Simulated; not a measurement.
# Ir3Rh: the cost of one run

Method: DFT PBE, scalar-relativistic, plane waves, PAW.

2 further runs of the same task are left out: 1 that didn't finish, 1 set aside as unsound or not needed.

## Step 1: The starting structure

Symmetry: P4/mmm, No. 123, tetragonal system. Conventional cell: a = 2.730 Å, b = 2.730 Å, c = 7.722 Å, α = 90.00°, β = 90.00°, γ = 90.00°. Ir (site symmetry 4mm) has 8 Ir at 2.72 to 2.73 Å and 4 Rh at 2.74 Å as nearest neighbours. Ir (site symmetry 4/mmm) has 12 Ir at 2.72 to 2.73 Å as nearest neighbours. Rh (site symmetry 4/mmm) has 4 Rh at 2.73 Å and 8 Ir at 2.74 Å as nearest neighbours.

Coordinates:

```
Ir Rh
1.0
     2.72963    0.00000    0.00000
     0.00000    2.72963    0.00000
     0.00000    0.00000    7.72240
Ir Rh
3 1
Direct
  0.00000 0.00000 0.75098
  0.50000 0.50000 0.00000
  0.00000 0.00000 0.24902
  0.50000 0.50000 0.50000
```

The cell was relaxed beforehand at this level, from a generated guess; it needn't be the stable form of this composition. At a tolerance of 0.05 Å it has space group P4/mmm (No. 123); it has 14.38 Å³/atom, an uncorrected energy of -0.01 eV/atom over the elements.

## Step 2: Bands, states and charges

input.yaml

```yaml
crystal:
  lattice:
    - [2.729627978, 0.0, 0.0]
    - [0.0, 2.729627978, 0.0]
    - [0.0, 0.0, 7.7224021265]
  atoms:
    - { symbol: Ir, position: [0.0, 0.0, 0.7509785092] }
    - { symbol: Ir, position: [0.5, 0.5, 0.0] }
    - { symbol: Ir, position: [0.0, 0.0, 0.2490214908] }
    - { symbol: Rh, position: [0.5, 0.5, 0.5] }
basis:
  ecutwfc: 420
kpoints:
  mp_grid: { grid: [16, 16, 6] }
  band_path:
    path:
      - [[0.0, 0.0, 0.0], [0.0, 0.5, 0.0], [0.5, 0.5, 0.0], [0.0, 0.0, 0.0], [0.0, 0.0, 0.5], [0.0, 0.5, 0.5], [0.5, 0.5, 0.5], [0.0, 0.0, 0.5]]
      - [[0.0, 0.5, 0.0], [0.0, 0.5, 0.5]]
      - [[0.5, 0.5, 0.0], [0.5, 0.5, 0.5]]
    npoints: 14
hamiltonian:
  xc: pbe
scf:
  occupations: { method: gaussian, width: 0.1 }
  n_extra_bands: 10
output:
  forces: true
  stress: true
  eigenvalues: true
  populations: true
  dos: { projected: true, de: 0.02, nscf_kmesh: { grid: [20, 20, 8] } }
  bader: true
  write_density: true
  write_potential: true
  elf: true
  volumetric_format: npy
```

Run with:

```
$ dft run input.yaml --threads 1 --pin off --max-ram 2560MiB --backend cpu --events-out ev --progress --plain --runs-dir out
```

Q: Estimate wall time and peak memory on 1 thread of Intel Xeon at 2.50GHz (Skylake/Cascade Lake), shared host.

About 2.8 min, with a peak of 0.77 GiB.
